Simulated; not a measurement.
# NbRh3: the cost of one run

Method: DFT PBE, scalar-relativistic, plane waves, PAW.

3 further runs of the same task are left out: 1 that didn't finish, 2 set aside as unsound or not needed.

**1. The starting structure**

The structure is cubic, space group Pm-3m (No. 221). The conventional cell has a = 3.892 Å, b = 3.892 Å, c = 3.892 Å, α = 90.00°, β = 90.00°, γ = 90.00°. Around Nb (site symmetry m-3m) lie 12 Rh at 2.75 Å. Rh (site symmetry 4/mmm) has 4 Nb at 2.75 Å and 8 Rh at 2.75 Å as nearest neighbours.

As a file:

```cif
data_structure
_symmetry_space_group_name_H-M 'P 1'
_symmetry_Int_Tables_number 1
_cell_length_a 3.8916
_cell_length_b 3.8916
_cell_length_c 3.8916
_cell_angle_alpha 90.000
_cell_angle_beta 90.000
_cell_angle_gamma 90.000
_cell_volume 58.94
loop_
_atom_site_label
_atom_site_type_symbol
_atom_site_fract_x
_atom_site_fract_y
_atom_site_fract_z
_atom_site_occupancy
Nb1 Nb 0.00000 0.00000 0.00000 1
Rh1 Rh 0.00000 0.50000 0.50000 1
Rh2 Rh 0.50000 0.00000 0.50000 1
Rh3 Rh 0.50000 0.50000 0.00000 1
```

This cell was relaxed beforehand with the same method: volume 14.73 Å³/atom, gap on the mesh none (metal).

**2. The bulk in the plane's own cell**

The same crystal, re-cut so that c stands normal to the (110) plane; its mesh matches that of the cells to come, so errors of the mesh cancel.

input.yaml reads:

```yaml
crystal:
  lattice:
    - [3.8916031254, 0.0, 0.0]
    - [0.0, 5.5035579194, 0.0]
    - [0.0, 0.0, 5.5035579194]
  atoms:
    - { symbol: Nb, position: [0.0, 0.0, 0.0] }
    - { symbol: Nb, position: [0.0, 0.5, 0.5] }
    - { symbol: Rh, position: [0.5, 0.25, 0.25] }
    - { symbol: Rh, position: [0.5, 0.75, 0.75] }
    - { symbol: Rh, position: [0.5, 0.75, 0.25] }
    - { symbol: Rh, position: [0.5, 0.25, 0.75] }
    - { symbol: Rh, position: [0.0, 0.5, 0.0] }
    - { symbol: Rh, position: [0.0, 0.0, 0.5] }
basis:
  ecutwfc: 420
kpoints:
  mp_grid: { grid: [10, 6, 6] }
hamiltonian:
  xc: pbe
scf:
  occupations: { method: gaussian, width: 0.1 }
output:
  forces: true
  stress: true
  eigenvalues: true
```

Started as:

```sh
> dft run input.yaml --threads 4 --pin off --max-ram 9216MiB --backend cpu --events-out ev --progress --plain --runs-dir out
```

What time and memory should one allow on 4 threads of AMD EPYC 7R43 (Zen 3), shared host?

About 6.5 s, with a peak of 0.81 GiB.
